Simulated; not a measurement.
# BaSr3Ti4O12: band edges up the ladder, part 2 of 2

Aim: the gap, band edges and levels at named points of BaSr3Ti4O12.

DFT PBEsol, scalar-relativistic, plane waves, PAW. The steps go on from the part before.

## Step 4: Band edges over the whole zone

Input file input.yaml:

```yaml
crystal:
  lattice:
    - [-3.9111787263, 3.9111787263, 3.9111787263]
    - [3.9111787263, -3.9111787263, 3.9111787263]
    - [3.9111787263, 3.9111787263, -3.9111787263]
  atoms:
    - { symbol: Ba, position: [0.5, 0.5, 0.5] }
    - { symbol: Sr, position: [0.0, 0.0, 0.5] }
    - { symbol: Sr, position: [0.0, 0.5, 0.0] }
    - { symbol: Sr, position: [0.5, 0.0, 0.0] }
    - { symbol: Ti, position: [0.0, 0.0, 0.0] }
    - { symbol: Ti, position: [0.5, 0.5, 0.0] }
    - { symbol: Ti, position: [0.5, 0.0, 0.5] }
    - { symbol: Ti, position: [0.0, 0.5, 0.5] }
    - { symbol: O, position: [-0.0037437781, 0.2481281109, 0.2481281109] }
    - { symbol: O, position: [0.5, 0.7518718891, 0.2481281109] }
    - { symbol: O, position: [0.5, 0.2481281109, 0.7518718891] }
    - { symbol: O, position: [0.0037437781, 0.7518718891, 0.7518718891] }
    - { symbol: O, position: [0.2481281109, -0.0037437781, 0.2481281109] }
    - { symbol: O, position: [0.7518718891, 0.5, 0.2481281109] }
    - { symbol: O, position: [0.7518718891, 0.0037437781, 0.7518718891] }
    - { symbol: O, position: [0.2481281109, 0.5, 0.7518718891] }
    - { symbol: O, position: [0.2481281109, 0.2481281109, -0.0037437781] }
    - { symbol: O, position: [0.7518718891, 0.7518718891, 0.0037437781] }
    - { symbol: O, position: [0.7518718891, 0.2481281109, 0.5] }
    - { symbol: O, position: [0.2481281109, 0.7518718891, 0.5] }
basis:
  ecutwfc: 420
kpoints:
  mp_grid: { grid: [6, 6, 6] }
  band_path: { path: [VBM, CBM], npoints: 2 }
hamiltonian:
  xc: pbesol
scf:
  occupations: { method: gaussian, width: 0.02 }
output:
  forces: true
  stress: true
  eigenvalues: true
```

The run is started by

```
dft run input.yaml --threads 4 --pin off --max-ram 10240MiB --backend cpu --events-out ev --progress --plain --runs-dir out
```

Log (excerpt; [...] marks lines left out):

```text
Warning: RAYON_NUM_THREADS=4 ignored (pool sized by the plan → 4); use --threads N
[...]
Pseudopotentials: kind: paw
Pseudopotential: Ba, paw, valence charge 10, recommended cutoff 420 eV (normal), Ba.paw
Pseudopotential: Sr, paw, valence charge 10, recommended cutoff 420 eV (normal), Sr.paw
Pseudopotential: Ti, paw, valence charge 12, recommended cutoff 420 eV (normal), Ti.paw
Pseudopotential: O, paw, valence charge 6, recommended cutoff 420 eV (normal), O.paw
Functional definition: PBEsol
[...]
Crystal: 20 atoms, lattice volume = 239.322 Å³
Basis set: ecut = 420 eV, 4729 PW (Γ), exchange–correlation on 96×96×96 points (8 copies of the dense FFT grid, shifted against one another)
Bands: 100, of which v1, the nominal top of the filled ones, is band 80 counted from 1 (79 counted from 0)
Symmetry: 48 space group operations
[...]
NSCF: frozen V_eff on 9 k-points
NSCF: frozen V_eff on 4 k-points
NSCF: frozen V_eff on 4 k-points
NSCF: frozen V_eff on 4 k-points
NSCF: frozen V_eff on 3 k-points
SCF converged after 7 iterations
Free energy (F): -32999.140840 eV
[...]
E sigma→0 (E₀):  -32999.140840 eV
Fermi energy:    11.055461 eV
[...]
--- Forces (eV/Å), atoms counted from 1 ---
  atom   1  Ba     0.00000000    -0.00000000     0.00000000
  atom   2  Sr    -0.00000000    -0.00000000     0.00000000
  atom   3  Sr    -0.00000000    -0.00000000    -0.00000000
  atom   4  Sr     0.00000000     0.00000000     0.00000000
  atom   5  Ti     0.00000000    -0.00000000    -0.00000000
  atom   6  Ti     0.00000000    -0.00000000     0.00000000
  atom   7  Ti     0.00000000    -0.00000000    -0.00000000
  atom   8  Ti     0.00000000    -0.00000000     0.00000000
[...]
--- Stress (GPa, compression-positive) ---
       -0.000834       0.000000       0.000000
        0.000000      -0.000834      -0.000000
        0.000000      -0.000000      -0.000834
  P = ⅓ Tr σ = -0.0008 GPa (-0.008 kbar)
--- Band table (eV; the first three rows and the last of 16) ---
[...]
```

Wall time 24 s (4 threads of Intel Xeon at 2.70GHz, shared host); peak memory 1.1 GiB.

## Step 5: The run at PBEsol

input.yaml, as its differences from that of step 4:

```diff
@@ -30,3 +30,3 @@
   mp_grid: { grid: [6, 6, 6] }
-  band_path: { path: [VBM, CBM], npoints: 2 }
+  band_path: { path: [[0.0, 0.0, 0.0], [0.5, 0.5, 0.5]], npoints: 1 }
 hamiltonian:
@@ -35,2 +35,3 @@
   occupations: { method: gaussian, width: 0.02 }
+  n_extra_bands: 13
 output:
```

The run is started by

```
dft run input.yaml --threads 4 --pin off --max-ram 10240MiB --backend cpu --events-out ev --progress --plain --runs-dir out
```

Log (excerpt; [...] marks lines left out):

```text
Warning: RAYON_NUM_THREADS=4 ignored (pool sized by the plan → 4); use --threads N
scf.n_extra_bands = 13 over 80 filled bands (N_el = 160.0): the run solves 93 bands
[...]
[... 6 set-up lines as earlier in the session ...]
[...]
Crystal: 20 atoms, lattice volume = 239.322 Å³
Basis set: ecut = 420 eV, 4729 PW (Γ), exchange–correlation on 96×96×96 points (8 copies of the dense FFT grid, shifted against one another)
Bands: 93, of which v1, the nominal top of the filled ones, is band 80 counted from 1 (79 counted from 0)
[... 1 set-up line as earlier in the session ...]
[...]
NSCF: frozen V_eff on 2 k-points
SCF converged after 7 iterations
Free energy (F): -32999.140840 eV
[...]
E sigma→0 (E₀):  -32999.140840 eV
Fermi energy:    11.055450 eV
[...]
--- Forces (eV/Å), atoms counted from 1 ---
  atom   1  Ba     0.00000000     0.00000000    -0.00000000
  atom   2  Sr    -0.00000000    -0.00000000     0.00000000
  atom   3  Sr    -0.00000000    -0.00000000     0.00000000
  atom   4  Sr     0.00000000     0.00000000     0.00000000
  atom   5  Ti     0.00000000    -0.00000000    -0.00000000
  atom   6  Ti     0.00000000    -0.00000000     0.00000000
  atom   7  Ti     0.00000000    -0.00000000    -0.00000000
  atom   8  Ti     0.00000000    -0.00000000     0.00000000
[...]
--- Stress (GPa, compression-positive) ---
       -0.000944      -0.000000      -0.000000
       -0.000000      -0.000944      -0.000000
       -0.000000       0.000000      -0.000944
  P = ⅓ Tr σ = -0.0009 GPa (-0.009 kbar)
--- Band table (eV; the first three rows and the last of 16) ---
[...]
```

Wall time 9.8 s (4 threads of Intel Xeon at 2.70GHz, shared host); peak memory 1 GiB.

Levels at named points, in eV from the top of the last band filled by count:

| point | band 78 | band 79 | band 80 | band 81 | band 82 | band 83 |
| --- | --- | --- | --- | --- | --- | --- |
| Γ | -0.09 | -0.09 | -0.06 | 1.84 | 1.84 | 1.84 |
| top* | 0.00 | 0.00 | 0.00 | 1.97 | 2.03 | 2.03 |

* Points where the relaxation's level has its edges, typed into the path; another level's edges can lie beside them.

## Step 6: The ladder

| level | k mesh | gap (eV) | least direct gap (eV) | top at | bottom at | CPU time (s) |
| --- | --- | --- | --- | --- | --- | --- |
| PBEsol | 6×6×6 | 1.84 | 1.90 | (0.50, 0.50, 0.50) | Γ | 35 |

Gaps are by band count over the mesh and the named points; a gap of 0 means that the bands overlap or touch.

## Step 7: What came out

The summary covers parts 1 to 2. Changes of volume or cell count from the first structure of part 1.

```
                                                               quantity                                                                      value
                                            relaxed cell (conventional)  a = 7.822 Å, b = 7.822 Å, c = 7.822 Å, α = 90.00°, β = 90.00°, γ = 90.00°
                                                   space group (0.01 Å)                                                            Im-3m (No. 229)
                                                                 volume                                                              11.97 Å³/atom
formation energy (elements from runs with the same settings, not shown)                                                              -3.25 eV/atom
                                                            gap, PBEsol                                                          1.84 eV, indirect
```

What this shows: The relaxed volume is 1.5 % smaller than at the start. At PBEsol the gap is 1.84 eV, from (0.50, 0.50, 0.50) to Γ.

The gaps are Kohn-Sham values of a semilocal functional, not quasiparticle or optical gaps. Such gaps usually fall short of the measured ones.
